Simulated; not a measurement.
# TePtS3: what a guessed cell relaxes into, part 2 of 2

Aim: relax a trial structure of TePtS3 and see where it ends.

DFT PBE, scalar-relativistic, plane waves, PAW.

### 5 Full relaxation

The end of the coarse run is made exact in the group found at a tolerance of 0.06 Å and reduced to its primitive cell.

File input.yaml:

```yaml
crystal:
  lattice:
    - [5.0012145111, 0.0, 0.0]
    - [0.0, 5.0012145111, 0.0]
    - [0.0, 0.0, 5.0012145111]
  atoms:
    - { symbol: Te, position: [0.0, 0.0, 0.0] }
    - { symbol: Pt, position: [0.5, 0.5, 0.5], spin: 0.93 }
    - { symbol: S, position: [0.5, 0.0, 0.0], spin: 0.2 }
    - { symbol: S, position: [0.0, 0.5, 0.0], spin: 0.2 }
    - { symbol: S, position: [0.0, 0.0, 0.5], spin: 0.2 }
basis:
  ecutwfc: 420
kpoints:
  mp_grid: { grid: [8, 8, 8] }
hamiltonian:
  xc: pbe
scf:
  occupations: { method: gaussian, width: 0.1 }
output:
  forces: true
  stress: true
  eigenvalues: true
  populations: true
magnetization:
  spin_polarized: true
relax:
  adjacent_minimum: "off"
  f_tol: 0.01
  max_steps: 80
  cell: { stress_tol: 0.05 }
```

On the command line:

```console
dft run input.yaml --threads 1 --pin off --max-ram 2560MiB --backend cpu --events-out ev --progress --plain --runs-dir out
```

Standard output, cut to the lines that bear on the results:

```text
Warning: RAYON_NUM_THREADS=1 ignored (pool sized by the plan → 1); use --threads N
[...]
Pseudopotentials: kind: paw
Pseudopotential: Te, paw, valence charge 16, recommended cutoff 420 eV (normal), Te.paw
Pseudopotential: Pt, paw, valence charge 18, recommended cutoff 420 eV (normal), Pt.paw
Pseudopotential: S, paw, valence charge 6, recommended cutoff 420 eV (normal), S.paw
Functional definition: PBE
[...]
Crystal: 5 atoms, lattice volume = 125.091 Å³
Basis set: ecut = 420 eV, 2469 PW (Γ), exchange–correlation on 72×72×72 points (8 copies of the dense FFT grid, shifted against one another)
Bands: 33, of which v1, the nominal top of the filled ones, is band 26 counted from 1 (25 counted from 0)
Symmetry: 48 space group operations
Space group: Pm-3m (ITA 221), of the structure as read, at distance tolerance 5.0e-5 Å
[...]
  F+E_penalty+E_count = -22202.93187302 eV   max|allowed force component| = 1.507e-29 eV/Å   (the final SCF, on the basis selected at the relaxed cell)
  cell:  # Å, volume = 125.6330 Å³
    - [5.008426182419857, -3.209883240645393e-34, 0.0]
    - [-3.209883240645393e-34, 5.008426182419857, 0.0]
    - [-1.2839532962581572e-34, 0.0, 5.008426182419857]
  atoms:
    - { symbol: Te, position: [8.15112350524438e-35, -9.46685603955548e-36, -9.627311226666592e-37] }
    - { symbol: Pt, position: [0.5, 0.5, 0.5] }
    - { symbol: S, position: [0.5, 8.183214542666603e-36, 1.444096683999989e-36] }
    - { symbol: S, position: [-3.160967186088865e-35, 0.5, -1.6045518711110983e-37] }
    - { symbol: S, position: [-4.123698308755523e-35, -2.246372619555538e-36, 0.5] }
--- Löwdin populations: 5 sites ---
  site symbol       q [e]    m [muB]
     0     Te     14.7916    -0.0365
     1     Pt     17.6616     0.8644
     2      S      6.4076     0.3525
     3      S      6.4076     0.3525
     4      S      6.4076     0.3525
  spilling = 0.006231 (of n_electrons = 52.000000)
```

Run time: 63 s. Hardware: 1 thread of Arm Neoverse V2, shared host; peak memory 0.54 GiB.

The steps of the relaxation:

| step | E - E(step 1) (eV/cell) | largest force component (eV/Å) | pressure (GPa) | volume (Å³) |
| --- | --- | --- | --- | --- |
| 1 | 0.0000 | 0.0000 | 0.24 | 125.09 |
| 2 | -0.0004 | 0.0000 | 0.03 | 125.63 |
| 3 | -0.0004 | 0.0000 | 0.03 | 125.63 |

Step 1 is the start. Step 3 repeats the geometry before it on a plane-wave basis chosen anew for that cell, so its energy need not be comparable with the rows above.

|  | before | after | change |
| --- | --- | --- | --- |
| a (Å) | 5.001 | 5.008 | +0.1 % |
| b (Å) | 5.001 | 5.008 | +0.1 % |
| c (Å) | 5.001 | 5.008 | +0.1 % |
| volume (Å³/atom) | 25.02 | 25.13 | +0.4 % |
| shortest distance (Å) | 2.501 | 2.504 | +0.1 % |
| space group (0.01 Å) | Pm-3m | Pm-3m | same |

The run keeps the 48 symmetry operations of the start, so it could not have lowered the symmetry.

By site:

| atom | moment in the atom's sphere (μB) | Löwdin electrons |
| --- | --- | --- |
| Te1 | -0.02 | 14.79 |
| Pt2 | 0.90 | 17.66 |
| S3 | 0.25 | 6.41 |
| S4 | 0.25 | 6.41 |
| S5 | 0.25 | 6.41 |

The Löwdin counts miss 0.32 of the 52 electrons, which the atomic orbitals do not span, so they are no charges.

### 6 Summary of results

What follows sums up all 2 parts. Changes of volume or cell count from the first structure of part 1.

| quantity | value |
| --- | --- |
| symmetry at the end (tolerance 0.05 Å) | space group Pm-3m (No. 221) |
| conventional cell | a = 5.008 Å, b = 5.008 Å, c = 5.008 Å, α = 90.00°, β = 90.00°, γ = 90.00° |
| volume | 25.13 Å³/atom |
| energy over the elements | +1.25 eV/atom |
| gap on the mesh | none (metal) |
| total moment | 1.88 μB/cell |

**Reading.** The space group Pm-3m (No. 221) is kept, and the volume per atom shrinks by 14.3 % from the first guess. The formation energy is positive, so the separate elements lie lower. No finished test with a distortion of lower symmetry is shown, so the end may be a saddle point. Spin-orbit coupling is left out for Pt, Te. Other magnetic orders were not searched.
